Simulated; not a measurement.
# Rb2Pt: which structure is lowest

Aim: relax 2 candidate structures of Rb2Pt by the same steps and rank them by energy.

Method: DFT PBE, scalar-relativistic, plane waves, PAW.

### Step 1. The system as given

Symmetry: I4/mmm, No. 139, tetragonal system. The conventional cell has a = 4.245 Å, b = 4.245 Å, c = 10.414 Å, α = 90.00°, β = 90.00°, γ = 90.00°. Rb (site symmetry 4mm) is surrounded by 5 Rb at 3.44 to 3.48 Å and 5 Pt at 3.46 to 3.49 Å. Around Pt (site symmetry 4/mmm) lie 10 Rb at 3.46 to 3.49 Å.

Structure file:

```cif
data_structure
_symmetry_space_group_name_H-M 'I4/mmm'
_symmetry_Int_Tables_number 139
_cell_length_a 4.2452
_cell_length_b 4.2452
_cell_length_c 10.4140
_cell_angle_alpha 90.000
_cell_angle_beta 90.000
_cell_angle_gamma 90.000
_cell_volume 187.68
loop_
_atom_site_label
_atom_site_type_symbol
_atom_site_symmetry_multiplicity
_atom_site_Wyckoff_symbol
_atom_site_fract_x
_atom_site_fract_y
_atom_site_fract_z
_atom_site_occupancy
Rb1 Rb 4 e 0.50000 0.50000 0.16500 1
Pt1 Pt 2 a 0.00000 0.00000 0.00000 1
```

This is candidate A: MoSi2 (C11b) type (I4/mmm, No. 139).

### Step 2. Probe: one point at the start (candidate A)

Input file input.yaml:

```yaml
crystal:
  lattice:
    - [-2.1226081577, 2.1226081577, 5.207023137]
    - [2.1226081577, -2.1226081577, 5.207023137]
    - [2.1226081577, 2.1226081577, -5.207023137]
  atoms:
    - { symbol: Rb, position: [0.665, 0.665, 0.0] }
    - { symbol: Rb, position: [0.335, 0.335, 0.0] }
    - { symbol: Pt, position: [0.0, 0.0, 0.0] }
basis:
  ecutwfc: 420
kpoints:
  mp_grid: { grid: [6, 6, 6] }
hamiltonian:
  xc: pbe
scf:
  occupations: { method: gaussian, width: 0.1 }
  lower_state_search: "off"
output:
  forces: true
  stress: true
  eigenvalues: true
```

On the command line:

```console
$ dft run input.yaml --threads 1 --pin off --max-ram 2560MiB --backend cpu --events-out ev --progress --plain --runs-dir out
```

What it wrote, cut to the lines that bear on the results:

```text
Warning: RAYON_NUM_THREADS=1 ignored (pool sized by the plan → 1); use --threads N
[...]
Pseudopotentials: kind: paw
Pseudopotential: Rb, paw, valence charge 9, recommended cutoff 420 eV (normal), Rb.paw
Pseudopotential: Pt, paw, valence charge 18, recommended cutoff 420 eV (normal), Pt.paw
Functional definition: PBE
[...]
Crystal: 3 atoms, lattice volume = 93.840 Å³
Basis set: ecut = 420 eV, 1785 PW (Γ), FFT grids on a1+a3, a2+a3, a3, exchange–correlation on 60×60×90 points (8 copies of the dense FFT grid, shifted against one another)
Bands: 22, of which v1, the nominal top of the filled ones, is band 18 counted from 1 (17 counted from 0)
Symmetry: 16 space group operations
[...]
SCF iter   6: F=-19057.063699 eV  HF=-19057.063699 eV  |F-HF|=1.19e-8  |Δ(HF+E_count)|=   3.36e-7  Δρ=6.23e-6  dr2=2.23e-8  ethr=2.78e-10  ⟨swp⟩=7.0  Hψ=3423  notcnv=0
[...]
SCF converged after 6 iterations
Free energy (F): -19057.063699 eV
[...]
E sigma→0 (E₀):  -19057.063268 eV
Entropy (-TS):   -0.000862 eV (-0.287 meV/atom)
Fermi energy:    8.347549 eV
[...]
--- Forces (eV/Å), atoms counted from 1 ---
  atom   1  Rb     0.00000000    -0.00000000    -0.61609820
  atom   2  Rb    -0.00000000     0.00000000     0.61609820
  atom   3  Pt     0.00000000     0.00000000    -0.00000000
[...]
--- Stress (GPa, compression-positive) ---
        3.018104       0.000000       0.000000
        0.000000       3.018104       0.000000
        0.000000       0.000000      -0.106848
  P = ⅓ Tr σ = 1.9765 GPa (19.765 kbar)
--- Band table (eV; the first three rows and the last of 30) ---
[... band rows left out ...]
[...]
```

Run time: 2.6 s. Hardware: 1 thread of Intel Xeon Platinum 8488C (Sapphire Rapids), shared host; peak memory 0.4 GiB.

The probe gives pressure 2.0 GPa, largest force 0.62 eV/Å, gap on this mesh 0.19 eV. Stress or forces are large, so a loose relaxation on a coarse mesh comes first.

### Step 3. Rough relaxation on the coarse mesh (candidate A)

input.yaml: that of step 2 with these lines changed.

```diff
@@ -22 +22,6 @@
   eigenvalues: true
+relax:
+  adjacent_minimum: "off"
+  f_tol: 0.04
+  max_steps: 70
+  cell: { stress_tol: 0.4 }
```

On the command line:

```console
$ dft run input.yaml --threads 1 --pin off --max-ram 2560MiB --backend cpu --events-out ev --progress --plain --runs-dir out
```

What it wrote:

```text
Warning: RAYON_NUM_THREADS=1 ignored (pool sized by the plan → 1); use --threads N
basis.fft_grid_basis auto: the FFT boxes are laid along the combinations [[1, 0, 1], [0, 1, 1], [0, 0, 1]] of the cell's own vectors, 4.245, 4.245 and 6.010 Å long. The dense box has 30×30×45 points. Along the cell's own vectors, as sized, it would have 45×45×45, 2.25 times as many. Of the 16 symmetry operations that the crystal satisfies within crystal.symmetry.tolerance (time reversal apart; of a slab, those that keep its plane) the dense box along the cell's own vectors carries 16, and the one as laid loses 12 of those. basis.fft_grid_basis: typed keeps the cell's own vectors: state it where this run's energies or levels are differenced outside the engine with another run's, or held beside a run that keeps those vectors.
Engine: dft, x86_64-unknown-linux-gnu
Pseudopotentials: kind: paw
Pseudopotential: Rb, paw, valence charge 9, recommended cutoff 420 eV (normal), Rb.paw
Pseudopotential: Pt, paw, valence charge 18, recommended cutoff 420 eV (normal), Pt.paw
Functional definition: PBE
  parameter kappa = 0.804
  parameter beta = 0.06672455060314922
  exchange = pbe_x(kappa = kappa, mu = beta*pi^2/3)
  correlation = pbe_c(beta = beta)
Crystal: 3 atoms, lattice volume = 93.840 Å³
Basis set: ecut = 420 eV, 1785 PW (Γ), FFT grids on a1+a3, a2+a3, a3, exchange–correlation on 60×60×90 points (8 copies of the dense FFT grid, shifted against one another)
Bands: 22, of which v1, the nominal top of the filled ones, is band 18 counted from 1 (17 counted from 0)
Symmetry: 16 space group operations
Space group: I4/mmm (ITA 139), of the structure as read, at distance tolerance 4.5e-5 Å
k-points: 30 of 216
Non-local potential: Rb, projectors of the file, l = 0: 3, l = 1: 2, l = 2: 2
Non-local potential: Pt, projectors of the file, l = 0: 3, l = 1: 2, l = 2: 2, l = 3: 1
PAW form: soft (Blöchl's): semilocal exchange-correlation on the pseudo side does not see the compensation charge
PAW one-centre angular grid: Rb, 110 points (default); XC on 64 Gauss nodes
PAW one-centre angular grid: Pt, 590 points (default); XC on 64 Gauss nodes
Initial density: superposition of atomic densities (neutral atoms: chi_scale 0, normalization atom), corrected by the library's trained network
Initial wavefunctions: pseudopotential atomic-orbital guess
Functional: x = pbe(κ = 0.804, μ = 0.2195149727645171), c = pbe(β = 0.06672455060314922)
SCF iter   1: F=—  HF=-19057.065713 eV  |F-HF|=—  |Δ(HF+E_count)|=         —  Δρ=4.00e-3  dr2=2.90e-2  ethr=1.77e-3  ⟨swp⟩=6.2  Hψ=3251  notcnv=0
preconditioner: auto → none  [insulator: Δε(μ)=0.256 eV  Ē_g=9.359 eV  σ=0.100 eV  W_gap=0.86  n_scr=14 (ndim 8)  ℏωp=18.8 eV  f_vac=0.005  D(μ)=0.08/eV (n_scr^D=0)  ε∞_Penn≈5.0]
SCF iter   2: F=—  HF=-19057.063402 eV  |F-HF|=—  |Δ(HF+E_count)|=   2.31e-3  Δρ=1.27e-3  dr2=9.76e-4  ethr=8.06e-5  ⟨swp⟩=2.0  Hψ=1030  notcnv=0
SCF iter   3: F=—  HF=-19057.063608 eV  |F-HF|=—  |Δ(HF+E_count)|=   2.06e-4  Δρ=4.97e-4  dr2=2.79e-4  ethr=2.71e-6  ⟨swp⟩=2.4  Hψ=1171  notcnv=0
SCF iter   4: F=—  HF=-19057.063698 eV  |F-HF|=—  |Δ(HF+E_count)|=   8.99e-5  Δρ=7.62e-5  dr2=6.78e-6  ethr=7.76e-7  ⟨swp⟩=2.0  Hψ=860  notcnv=0
SCF iter   5: F=—  HF=-19057.063699 eV  |F-HF|=—  |Δ(HF+E_count)|=   7.95e-7  Δρ=1.84e-5  dr2=3.45e-7  ethr=1.88e-8  ⟨swp⟩=2.0  Hψ=1013  notcnv=0
SCF iter   6: F=-19057.063699 eV  HF=-19057.063699 eV  |F-HF|=1.19e-8  |Δ(HF+E_count)|=   3.36e-7  Δρ=6.23e-6  dr2=2.23e-8  ethr=2.78e-10  ⟨swp⟩=7.0  Hψ=3423  notcnv=0
SCF 1 converged in 6 iterations: F = -19057.063699 eV  dr2 = 2.23e-8
relax step   1: F+E_penalty+E_count = -19057.06369912 eV  Δ(F+E_penalty+E_count) = +0.000e0 eV  max|allowed force component| = 6.161e-1 eV/Å  Δτ_max = 0.0000 Å  P = +1.976 GPa  Ω = 93.840 Å³  (6 SCF iters, dr2 threshold 1.00e-7 eV, accepted)
Crystal: 3 atoms, lattice volume = 98.881 Å³
Basis set: ecut = 420 eV, 1945 PW (Γ), FFT grids on a1+a3, a2+a3, a3, exchange–correlation on 60×60×90 points (8 copies of the dense FFT grid, shifted against one another)
Initial density: handed on by an earlier stage of this run
Initial wavefunctions: those handed on with the density
iter 1 solved again at ethr=4.93e-4 eV; its pass at ethr=3.10e-3 eV (dr2=1.77e-1 eV) is discarded
SCF iter   1: F=—  HF=-19057.257713 eV  |F-HF|=—  |Δ(HF+E_count)|=         —  Δρ=9.00e-3  dr2=1.78e-1  ethr=4.93e-4  ⟨swp⟩=1.0  Hψ=4197  notcnv=0
preconditioner: auto → none  [insulator: Δε(μ)=0.699 eV  Ē_g=9.339 eV  σ=0.100 eV  W_gap=1.00  n_scr=14 (ndim 8)  ℏωp=18.3 eV  f_vac=0.030  D(μ)=0.00/eV (n_scr^D=0)  ε∞_Penn≈4.8]
SCF iter   2: F=—  HF=-19057.248628 eV  |F-HF|=—  |Δ(HF+E_count)|=   9.08e-3  Δρ=1.13e-2  dr2=2.36e-1  ethr=4.93e-4  ⟨swp⟩=3.0  Hψ=1224  notcnv=0
SCF iter   3: F=—  HF=-19057.212445 eV  |F-HF|=—  |Δ(HF+E_count)|=   3.62e-2  Δρ=2.74e-3  dr2=1.24e-2  ethr=4.93e-4  ⟨swp⟩=2.1  Hψ=1170  notcnv=0
SCF iter   4: F=—  HF=-19057.210364 eV  |F-HF|=—  |Δ(HF+E_count)|=   2.08e-3  Δρ=1.00e-3  dr2=6.16e-4  ethr=3.45e-5  ⟨swp⟩=2.0  Hψ=824  notcnv=0
SCF iter   5: F=—  HF=-19057.210480 eV  |F-HF|=—  |Δ(HF+E_count)|=   1.16e-4  Δρ=1.47e-4  dr2=3.76e-5  ethr=1.71e-6  ⟨swp⟩=2.1  Hψ=927  notcnv=0
SCF iter   6: F=—  HF=-19057.210467 eV  |F-HF|=—  |Δ(HF+E_count)|=   1.26e-5  Δρ=5.93e-5  dr2=5.40e-6  ethr=1.05e-7  ⟨swp⟩=2.4  Hψ=904  notcnv=0
SCF iter   7: F=-19057.210468 eV  HF=-19057.210468 eV  |F-HF|=1.50e-7  |Δ(HF+E_count)|=   9.78e-7  Δρ=1.01e-5  dr2=2.00e-7  ethr=8.33e-10  ⟨swp⟩=5.4  Hψ=3530  notcnv=0
SCF 2 converged in 7 iterations: F = -19057.210468 eV  dr2 = 2.00e-7
relax step   2: F+E_penalty+E_count = -19057.21046794 eV  Δ(F+E_penalty+E_count) = -1.468e-1 eV  max|allowed force component| = 8.523e-2 eV/Å  Δτ_max = 0.1271 Å  P = +1.373 GPa  Ω = 98.881 Å³  energy of the carried Pulay correction = -3.314e-4 eV  (7 SCF iters, dr2 threshold 3.00e-7 eV, accepted)
Crystal: 3 atoms, lattice volume = 103.844 Å³
Basis set: ecut = 420 eV, 2025 PW (Γ), FFT grids on a1+a3, a2+a3, a3, exchange–correlation on 60×60×90 points (8 copies of the dense FFT grid, shifted against one another)
iter 1 solved again at ethr=1.10e-4 eV; its pass at ethr=3.10e-3 eV (dr2=3.98e-2 eV) is discarded
SCF iter   1: F=—  HF=-19057.244713 eV  |F-HF|=—  |Δ(HF+E_count)|=         —  Δρ=4.35e-3  dr2=4.15e-2  ethr=1.10e-4  ⟨swp⟩=1.0  Hψ=3613  notcnv=0
preconditioner: auto → none  [insulator: Δε(μ)=0.438 eV  Ē_g=9.206 eV  σ=0.100 eV  W_gap=1.00  n_scr=14 (ndim 8)  ℏωp=17.9 eV  f_vac=0.035  D(μ)=0.00/eV (n_scr^D=0)  ε∞_Penn≈4.8]
SCF iter   2: F=—  HF=-19057.255332 eV  |F-HF|=—  |Δ(HF+E_count)|=   1.06e-2  Δρ=7.48e-3  dr2=1.13e-1  ethr=1.10e-4  ⟨swp⟩=2.0  Hψ=1018  notcnv=0  recentre
SCF iter   3: F=—  HF=-19057.237342 eV  |F-HF|=—  |Δ(HF+E_count)|=   1.80e-2  Δρ=8.25e-4  dr2=5.78e-4  ethr=1.10e-4  ⟨swp⟩=2.0  Hψ=1070  notcnv=0
SCF iter   4: F=—  HF=-19057.237402 eV  |F-HF|=—  |Δ(HF+E_count)|=   6.00e-5  Δρ=3.37e-4  dr2=2.91e-4  ethr=1.61e-6  ⟨swp⟩=2.0  Hψ=841  notcnv=0
SCF iter   5: F=—  HF=-19057.237350 eV  |F-HF|=—  |Δ(HF+E_count)|=   5.22e-5  Δρ=1.24e-4  dr2=3.66e-5  ethr=8.09e-7  ⟨swp⟩=2.0  Hψ=741  notcnv=0
SCF iter   6: F=—  HF=-19057.237346 eV  |F-HF|=—  |Δ(HF+E_count)|=   3.76e-6  Δρ=1.34e-5  dr2=4.86e-7  ethr=1.02e-7  ⟨swp⟩=2.0  Hψ=839  notcnv=0
SCF iter   7: F=-19057.237346 eV  HF=-19057.237346 eV  |F-HF|=3.82e-9  |Δ(HF+E_count)|=   1.29e-9  Δρ=3.05e-6  dr2=7.58e-9  ethr=8.33e-10  ⟨swp⟩=7.1  Hψ=3155  notcnv=0
SCF 3 converged in 7 iterations: F = -19057.237346 eV  dr2 = 7.58e-9
relax step   3: F+E_penalty+E_count = -19057.23734637 eV  Δ(F+E_penalty+E_count) = -2.688e-2 eV  max|allowed force component| = 1.218e-2 eV/Å  Δτ_max = 0.0032 Å  P = +0.414 GPa  Ω = 103.844 Å³  energy of the carried Pulay correction = -6.414e-4 eV  (7 SCF iters, dr2 threshold 3.00e-7 eV, accepted)
Crystal: 3 atoms, lattice volume = 106.285 Å³
Basis set: ecut = 420 eV, 2081 PW (Γ), FFT grids on a1+a3, a2+a3, a3, exchange–correlation on 60×60×90 points (8 copies of the dense FFT grid, shifted against one another)
iter 1 solved again at ethr=2.77e-5 eV; its pass at ethr=3.10e-3 eV (dr2=9.97e-3 eV) is discarded
SCF iter   1: F=—  HF=-19057.242472 eV  |F-HF|=—  |Δ(HF+E_count)|=         —  Δρ=2.16e-3  dr2=1.07e-2  ethr=2.77e-5  ⟨swp⟩=1.3  Hψ=3595  notcnv=0
preconditioner: auto → Resta (q_TF=auto, 2.278 Å⁻¹)  ε∞=4.7  [insulator: Δε(μ)=0.347 eV  Ē_g=9.152 eV  σ=0.100 eV  W_gap=0.97  n_scr=22 (ndim 8)  ℏωp=17.6 eV  f_vac=0.036  D(μ)=0.02/eV (n_scr^D=0)  ε∞_Penn≈4.7]
SCF iter   2: F=—  HF=-19057.240868 eV  |F-HF|=—  |Δ(HF+E_count)|=   1.60e-3  Δρ=1.16e-3  dr2=1.58e-3  ethr=2.77e-5  ⟨swp⟩=2.0  Hψ=839  notcnv=0
SCF iter   3: F=—  HF=-19057.240625 eV  |F-HF|=—  |Δ(HF+E_count)|=   2.43e-4  Δρ=3.34e-4  dr2=8.26e-5  ethr=4.39e-6  ⟨swp⟩=2.0  Hψ=821  notcnv=0
SCF iter   4: F=—  HF=-19057.240629 eV  |F-HF|=—  |Δ(HF+E_count)|=   4.17e-6  Δρ=5.51e-5  dr2=4.23e-6  ethr=2.30e-7  ⟨swp⟩=2.8  Hψ=1244  notcnv=0
SCF iter   5: F=—  HF=-19057.240632 eV  |F-HF|=—  |Δ(HF+E_count)|=   2.96e-6  Δρ=1.58e-5  dr2=3.46e-7  ethr=1.18e-8  ⟨swp⟩=2.2  Hψ=1005  notcnv=0
SCF iter   6: F=-19057.240633 eV  HF=-19057.240633 eV  |F-HF|=7.92e-9  |Δ(HF+E_count)|=   5.02e-7  Δρ=4.34e-6  dr2=5.22e-8  ethr=8.33e-10  ⟨swp⟩=6.1  Hψ=2910  notcnv=0
SCF 4 converged in 6 iterations: F = -19057.240633 eV  dr2 = 5.22e-8
relax step   4: F+E_penalty+E_count = -19057.24063283 eV  Δ(F+E_penalty+E_count) = -3.286e-3 eV  max|allowed force component| = 6.314e-3 eV/Å  Δτ_max = 0.0018 Å  P = +0.044 GPa  Ω = 106.285 Å³  energy of the carried Pulay correction = -7.882e-4 eV  (6 SCF iters, dr2 threshold 3.00e-7 eV, accepted)
Basis set: ecut = 420 eV, 2081 PW (Γ), FFT grids on a1+a3, a2+a3, a3, exchange–correlation on 64×64×90 points (8 copies of the dense FFT grid, shifted against one another)
Initial wavefunctions: pseudopotential atomic-orbital guess (no wavefunctions were taken with the density)
iter 1 solved again at ethr=3.79e-7 eV; its pass at ethr=3.10e-3 eV (dr2=1.37e-4 eV) is discarded
SCF iter   1: F=—  HF=-19057.240817 eV  |F-HF|=—  |Δ(HF+E_count)|=         —  Δρ=1.74e-4  dr2=1.86e-6  ethr=3.79e-7  ⟨swp⟩=3.2  Hψ=5145  notcnv=0
preconditioner: auto → Resta (q_TF=auto, 2.278 Å⁻¹)  ε∞=4.7  [insulator: Δε(μ)=0.273 eV  Ē_g=9.132 eV  σ=0.100 eV  W_gap=0.88  n_scr=22 (ndim 8)  ℏωp=17.6 eV  f_vac=0.035  D(μ)=0.07/eV (n_scr^D=0)  ε∞_Penn≈4.7]
SCF iter   2: F=—  HF=-19057.241169 eV  |F-HF|=—  |Δ(HF+E_count)|=   3.51e-4  Δρ=8.77e-5  dr2=4.89e-7  ethr=5.18e-9  ⟨swp⟩=2.0  Hψ=1168  notcnv=0
SCF iter   3: F=—  HF=-19057.241293 eV  |F-HF|=—  |Δ(HF+E_count)|=   1.24e-4  Δρ=1.02e-5  dr2=1.45e-7  ethr=1.36e-9  ⟨swp⟩=2.0  Hψ=1201  notcnv=0
SCF iter   4: F=—  HF=-19057.241293 eV  |F-HF|=—  |Δ(HF+E_count)|=   1.20e-7  Δρ=2.29e-6  dr2=6.59e-9  ethr=4.02e-10  ⟨swp⟩=2.0  Hψ=826  notcnv=0
SCF iter   5: F=—  HF=-19057.241293 eV  |F-HF|=—  |Δ(HF+E_count)|=   3.06e-8  Δρ=8.32e-7  dr2=2.16e-9  ethr=5.33e-12  ⟨swp⟩=5.5  Hψ=2561  notcnv=0
SCF iter   6: F=-19057.241293 eV  HF=-19057.241293 eV  |F-HF|=9.09e-11  |Δ(HF+E_count)|=   1.10e-9  Δρ=1.81e-7  dr2=3.49e-11  ethr=5.33e-12  ⟨swp⟩=4.4  Hψ=2236  notcnv=0
SCF 5 converged in 6 iterations: F = -19057.241293 eV  dr2 = 3.49e-11
relax step   5: F+E_penalty+E_count = -19057.24129299 eV  Δ(F+E_penalty+E_count) = -6.602e-4 eV  max|allowed force component| = 6.234e-3 eV/Å  Δτ_max = 0.0000 Å  P = +0.047 GPa  Ω = 106.285 Å³  stress off target by 5.30e-2 GPa  SCF on the basis re-selected at this cell (its energy is not comparable with the rows above)  (6 SCF iters)
basis re-selected at this cell: Δ(F+E_penalty+E_count) = -6.602e-4 eV, ΔP = +0.003 GPa vs the last step (what re-selecting the basis moved, of the pressure what is left beyond the Pulay correction that the steps carried, after the strain that the cell walked since its last selection, with what the two solves' SCF thresholds leave and, on support functions, any second-order correction that the steps lacked; it is no measure of the basis error at this ecutwfc). The dense FFT grid was sized anew with the basis: this SCF ran on 32×32×45 points, the steps before it on 30×30×45, so part of this shift can come from that change (see relax.cell in the input reference). This SCF's stress stands 5.30e-2 GPa from its target on what of the cell is left free (relax.cell.stress_tol is 4.00e-1 GPa) and its largest allowed force component is 6.23e-3 eV/Å (relax.f_tol is 4.00e-2 eV/Å): within both
SCF converged after 6 iterations
Free energy (F): -19057.241293 eV
Harris-Foulkes:  -19057.241293 eV  (|F-HF|=9.09e-11)
Internal energy: -19057.240919 eV  (E = F + TS)
E sigma→0 (E₀):  -19057.241106 eV
Entropy (-TS):   -0.000374 eV (-0.125 meV/atom)
Fermi energy:    6.967598 eV
--- Per-component energies (eV) ---
  E_band       = -502.834273
  E_kinetic    = 1028.297458
  E_local      = -3920.788194  (includes V_loc(G=0)·N_el)
  E_nonlocal   = 548.572607
  E_hartree    = 1391.957954
  E_xc         = -523.293610
  E_vxc        = -576.808533  (∫ρ·V_xc dr)
  E_paw        = -14691.698233  (= ΣΔE_a)
  E_vpaw       = -366.023546  (= ΣTr[D̂ρ^β])
  E_aug_tail   = 0.000196  (compensation charges beyond the density's cutoff)
  E_ewald      = -2890.289097
  E_smearing   = -0.000374  (= −TS)
  E_closure    = 0.000000  (closes the sum)
  Σ components = -19057.241293   (vs F -19057.241293, Δ=0.00e0)
--- Forces (eV/Å), atoms counted from 1 ---
  atom   1  Rb     0.00000000     0.00000000     0.00623385
  atom   2  Rb    -0.00000000    -0.00000000    -0.00623385
  atom   3  Pt     0.00000000     0.00000000     0.00000000
  max |Σ_I F_I| component: 2.08e-17 eV/Å
--- Stress (GPa, compression-positive) ---
        0.053030       0.000000       0.000000
        0.000000       0.053030       0.000000
        0.000000       0.000000       0.036345
  P = ⅓ Tr σ = 0.0475 GPa (0.475 kbar)
--- Band table (eV; the first three rows and the last of 30) ---
  k-point 0: bands = ["-88.7875", "-43.1006", "-43.0356", "-43.0356", "-20.7831", "-20.5528", "-5.4756", "-4.8336", "-4.8336", "-4.6084", "-4.6084", "-4.2520", "3.9917", "5.9937", "6.2682", "6.4026", "6.4366", "6.4366", "8.9201", "9.8992", "11.1873", "11.3116"]
  k-point 1: bands = ["-88.7875", "-43.1005", "-43.0357", "-43.0357", "-20.7667", "-20.5629", "-5.4594", "-4.8902", "-4.7946", "-4.7489", "-4.6264", "-4.2342", "4.5174", "6.1512", "6.2586", "6.2648", "6.3849", "6.4058", "9.4221", "9.5788", "10.2730", "10.4163"]
  k-point 2: bands = ["-88.7875", "-43.1005", "-43.0358", "-43.0358", "-20.7341", "-20.5832", "-5.4106", "-5.0122", "-5.0007", "-4.6621", "-4.6616", "-4.2630", "5.3603", "6.1683", "6.3040", "6.3228", "6.4169", "6.5271", "9.3592", "9.4058", "9.7010", "10.8561"]
  k-point 29: bands = ["-88.7875", "-43.1006", "-43.0356", "-43.0356", "-20.6804", "-20.6586", "-5.2557", "-4.9634", "-4.9634", "-4.5257", "-4.4640", "-4.4640", "4.9171", "5.8905", "6.0258", "6.3853", "6.3853", "6.4269", "7.0513", "10.0968", "11.6372", "11.6372"]
--- Relaxed structure (4 steps of the walk, 4 accepted, 1 SCFs on fresh bases) ---
  F+E_penalty+E_count = -19057.24129299 eV   max|allowed force component| = 6.234e-3 eV/Å   (the final SCF, on the basis selected at the relaxed cell)
  cell:  # Å, volume = 106.2848 Å³
    - [-2.2500240192270975, 2.2500240192270975, 5.2485208401716985]
    - [2.2500240192270975, -2.2500240192270975, 5.2485208401716985]
    - [2.2500240192270975, 2.2500240192270975, -5.2485208401716985]
  atoms:
    - { symbol: Rb, position: [0.6529284672702993, 0.6529284672702993, 3.579789528480641e-35] }
    - { symbol: Rb, position: [0.34707153272970076, 0.34707153272970076, 9.789361131636894e-35] }
    - { symbol: Pt, position: [1.388127975056607e-20, 1.3881279750565957e-20, -5.859912255768721e-35] }
```

Wall time 16 s (1 thread of Intel Xeon Platinum 8488C (Sapphire Rapids), shared host); peak memory 0.43 GiB.

Relaxation path:

| step | E - E(step 1) (eV/cell) | largest force component (eV/Å) | pressure (GPa) | volume (Å³) |
| --- | --- | --- | --- | --- |
| 1 | 0.0000 | 0.6161 | 1.98 | 93.84 |
| 2 | -0.1468 | 0.0852 | 1.37 | 98.88 |
| 3 | -0.1736 | 0.0122 | 0.41 | 103.84 |
| 4 | -0.1769 | 0.0063 | 0.04 | 106.28 |
| 5 | -0.1776 | 0.0062 | 0.05 | 106.28 |

Step 1 is the start. Step 5 repeats the geometry before it on a plane-wave basis chosen anew for that cell, so its energy need not be comparable with the rows above.

Lengths and angles in the start's conventional setting:

|  | before | after | change |
| --- | --- | --- | --- |
| a (Å) | 4.245 | 4.500 | +6.0 % |
| b (Å) | 4.245 | 4.500 | +6.0 % |
| c (Å) | 10.414 | 10.497 | +0.8 % |
| volume (Å³/atom) | 31.28 | 35.43 | +13.3 % |
| shortest distance (Å) | 3.437 | 3.211 | -6.6 % |
| space group (0.01 Å) | I4/mmm | I4/mmm | same |

Forces and stress were held to the start's 16 operations: a distortion of lower symmetry was not tested.

[end of part 1 of 3]
